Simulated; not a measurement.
# TaO3: the cost of one run

Program: an electronic-structure code. Level of theory: DFT PBEsol, scalar-relativistic, plane waves, PAW. These are calculated values, not measurements.

1 further run of the same task is left out (set aside as unsound or not needed).

**1. Starting point**

Symmetry: Pm-3m, No. 221, cubic system. Conventional cell: a = 3.806 Å, b = 3.806 Å, c = 3.806 Å, α = 90.00°, β = 90.00°, γ = 90.00°. W (site symmetry m-3m) is surrounded by 6 O at 1.90 Å. O (site symmetry 4/mmm) is surrounded by 2 W at 1.90 Å.

As a file:

```cif
data_structure
_symmetry_space_group_name_H-M 'P 1'
_symmetry_Int_Tables_number 1
_cell_length_a 3.8062
_cell_length_b 3.8062
_cell_length_c 3.8062
_cell_angle_alpha 90.000
_cell_angle_beta 90.000
_cell_angle_gamma 90.000
_cell_volume 55.14
loop_
_atom_site_label
_atom_site_type_symbol
_atom_site_fract_x
_atom_site_fract_y
_atom_site_fract_z
_atom_site_occupancy
W1 W 0.00000 0.00000 0.00000 1
O1 O 0.00000 0.00000 0.50000 1
O2 O 0.00000 0.50000 0.00000 1
O3 O 0.50000 0.00000 0.00000 1
```

The structure comes from the Materials Project (structure only).

**2. One element swapped, cell strained: W → Ta, first probe**

The change: Ta takes all sites of W, and lengths are scaled by 1.013 as a first guess of the size; strain xx, yy, zz, yz, xz, xy = +3.6, +3.6, +3.6, +0.0, +0.0, +0.0 %.

The input, input.yaml:

```yaml
crystal:
  lattice:
    - [3.9946088402, 0.0, 0.0]
    - [0.0, 3.9946088402, 0.0]
    - [0.0, 0.0, 3.9946088402]
  atoms:
    - { symbol: Ta, position: [0.0, 0.0, 0.0] }
    - { symbol: O, position: [0.0, 0.0, 0.5] }
    - { symbol: O, position: [0.0, 0.5, 0.0] }
    - { symbol: O, position: [0.5, 0.0, 0.0] }
basis:
  ecutwfc: 420
kpoints:
  mp_grid: { grid: [4, 4, 4] }
hamiltonian:
  xc: pbesol
scf:
  occupations: { method: gaussian, width: 0.1 }
output:
  forces: true
  stress: true
  eigenvalues: true
```

Started as:

```console
$ dft run input.yaml --threads 1 --pin off --max-ram 1331MiB --backend cpu --events-out ev --progress --plain --runs-dir out
```

Q: Estimate wall time and peak memory on 1 thread of an x86-64 CPU, shared host.

About 2.2 s, with a peak of 0.32 GiB.
